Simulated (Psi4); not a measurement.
# wB97X-D/aug-cc-pVDZ (sweep point 8) run of BF3 (boron trifluoride)

Aim: the vertical ionisation energy of BF3 (boron trifluoride) at wB97X-D/aug-cc-pVDZ (sweep point 8), from 2 runs. 

Program for the calculation: Psi4 1.11.

2 further runs of the same task are left out: 2 set aside as unsound or not needed.

### 1 The molecule

The species is BF3 (4 atoms), meant as a singlet with charge 0. As SMILES, `FB(F)F`. The shape is that of a GFN2-xTB optimisation.

Bond lengths: B1–F2 1.301 Å, B1–F3 1.301 Å, B1–F4 1.301 Å. Angles: F2–B1–F3 120.0°, F2–B1–F4 120.0°, F3–B1–F4 120.0°.

### 2 A single-point energy at wB97X-D/aug-cc-pVDZ (sweep point 8)

calc.in reads:

```
memory 1600 MB

molecule molecule1 {
  B      0.000110     0.000040    -0.000210
  F      1.300290    -0.027650     0.013460
  F     -0.626240     1.139760    -0.017260
  F     -0.674160    -1.112140     0.004010
  units angstrom
  symmetry c1
}

set puream true
set scf_type pk
set dft_radial_points 99
set dft_spherical_points 590

result, w = energy("wb97x-d/aug-cc-pVDZ", return_wfn=True)
```

On the command line:

```sh
$ psi4 calc.in calc.out -n 1
```

calc.out:

```text
[...]
  Running in c1 symmetry.
[...]
  Nuclear repulsion =  112.011173961466355
[...]
  Multiplicity = 1
[...]
  Nalpha       = 16
  Nbeta        = 16
[...]
    Number of basis functions: 92
[...]
   @RKS iter   1:  -324.39678956901582   -5.99260e-01   6.31956e-03 ADIIS/DIIS
[...]
   @RKS iter   6:  -324.49910094956971   -5.74056e-08   5.70698e-07 DIIS
[...]
    Orbital Energies [Eh]
    ---------------------
    Doubly Occupied:
       1A    -24.875963     2A    -24.875920     3A    -24.875899
       4A     -7.036708     5A     -1.395606     6A     -1.354644
       7A     -1.354585     8A     -0.715695     9A     -0.678430
      10A     -0.678401    11A     -0.637003    12A     -0.566776
      13A     -0.566759    14A     -0.557263    15A     -0.557224
      16A     -0.524468
[...]
  @RKS Final Energy:  -324.49910094956971
   => Energetics <=
    Nuclear Repulsion Energy =            112.0111739614663549
    One-Electron Energy =                -673.3123062039944671
    Two-Electron Energy =                 261.9481507228809392
    DFT Exchange-Correlation Energy =     -25.1458990941323002
    Empirical Dispersion Energy =          -0.0002203357902629
    VV10 Nonlocal Energy =                  0.0000000000000000
    Total Energy =                       -324.4991009495697085
[...]
 Multipole Moments:
 ------------------------------------------------------------------------------------
     Multipole            Electronic (a.u.)      Nuclear  (a.u.)        Total (a.u.)
 ------------------------------------------------------------------------------------
 L = 1.  Multiply by 2.5417464519 to convert [e a0] to [Debye]
 Dipole X            :          0.0004588           -0.0000500            0.0004087
 Dipole Y            :          0.0001444           -0.0000171            0.0001273
 Dipole Z            :         -0.0005950            0.0000955           -0.0004995
 Magnitude           :                                                    0.0006578
[...]
```

It took 27 s on 1 thread of Intel Xeon at 2.50GHz (Skylake/Cascade Lake), shared host; peak memory 1 GiB.

### 3 The doublet cation, same level

calc.dat reads:

```
memory 1600 MB

molecule m {
  1 2
  B      0.000110     0.000040    -0.000210
  F      1.300290    -0.027650     0.013460
  F     -0.626240     1.139760    -0.017260
  F     -0.674160    -1.112140     0.004010
  units angstrom
  symmetry c1
}

set basis aug-cc-pVDZ
set reference uks
set puream true
set scf_type pk
set dft_radial_points 99
set dft_spherical_points 590
set maxiter 150

E = energy('wb97x-d')
```

On the command line:

```sh
$ psi4 -i calc.dat -o calc.out -n 1
```

calc.out:

```text
[...]
  Running in c1 symmetry.
[...]
  Nuclear repulsion =  112.011173961466355
[...]
  Multiplicity = 2
[...]
  Nalpha       = 16
  Nbeta        = 15
[...]
    Number of basis functions: 92
[...]
   @UKS iter   1:  -323.89686389786880   -9.93345e-02   3.07610e-03 DIIS/ADIIS
[...]
   @UKS iter   8:  -323.92976410165932   -8.75519e-08   5.30315e-07 DIIS
[...]
   @S^2 Observed:                7.560509642E-01
[...]
    Orbital Energies [Eh]
    ---------------------
    Alpha Occupied:
       1A    -25.261091     2A    -25.261029     3A    -25.260936
       4A     -7.383534     5A     -1.759783     6A     -1.721030
       7A     -1.720990     8A     -1.059783     9A     -1.032325
      10A     -1.032311    11A     -0.976408    12A     -0.937782
      13A     -0.937720    14A     -0.909924    15A     -0.905501
      16A     -0.905446
    Alpha Virtual:
      17A     -0.202514    18A     -0.159801    19A     -0.079512
      20A     -0.079504    21A     -0.077502    22A     -0.033386
      23A      0.032279    24A      0.032293    25A      0.052177
[...]
  @UKS Final Energy:  -323.92976410165932
   => Energetics <=
    Nuclear Repulsion Energy =            112.0111739614663549
    One-Electron Energy =                -662.0139315479365223
    Two-Electron Energy =                 250.9206901667216698
    DFT Exchange-Correlation Energy =     -24.8474763461205619
    Empirical Dispersion Energy =          -0.0002203357902629
    VV10 Nonlocal Energy =                  0.0000000000000000
    Total Energy =                       -323.9297641016593161
[...]
 Multipole Moments:
 ------------------------------------------------------------------------------------
     Multipole            Electronic (a.u.)      Nuclear  (a.u.)        Total (a.u.)
 ------------------------------------------------------------------------------------
 L = 1.  Multiply by 2.5417464519 to convert [e a0] to [Debye]
 Dipole X            :         -0.0002835           -0.0000500           -0.0003335
 Dipole Y            :         -0.0000999           -0.0000171           -0.0001169
 Dipole Z            :         -0.0006264            0.0000955           -0.0005309
 Magnitude           :                                                    0.0006378
[...]
```

It took 42 s on 1 thread of Intel Xeon at 2.50GHz (Skylake/Cascade Lake), shared host; peak memory 1 GiB.

### 4 Outcome

At wB97X-D/aug-cc-pVDZ (sweep point 8):

```
                                          quantity          value
                         singlet BF3: total energy  -324.49910 Eh
                        singlet BF3: dipole moment         0.00 D
                          singlet BF3: HOMO energy      -14.27 eV
                          singlet BF3: LUMO energy        1.26 eV
                        singlet BF3: HOMO–LUMO gap       15.53 eV
                    singlet BF3: dispersion energy   -0.58 kJ/mol
                      doublet cation: total energy  -323.92976 Eh
doublet cation: HOMO energy (highest over α and β)      -23.40 eV
 doublet cation: LUMO energy (lowest over α and β)      -16.76 eV
                 doublet cation: dispersion energy   -0.58 kJ/mol
                              doublet cation: ⟨S²⟩          0.756
vertical ionisation energy (to the doublet cation)      15.492 eV
```

What this shows: Removing an electron at fixed nuclei costs 15.49 eV (357 kcal/mol). The negative HOMO energy of the first species, 14.27 eV, lies 1.22 eV below that difference.
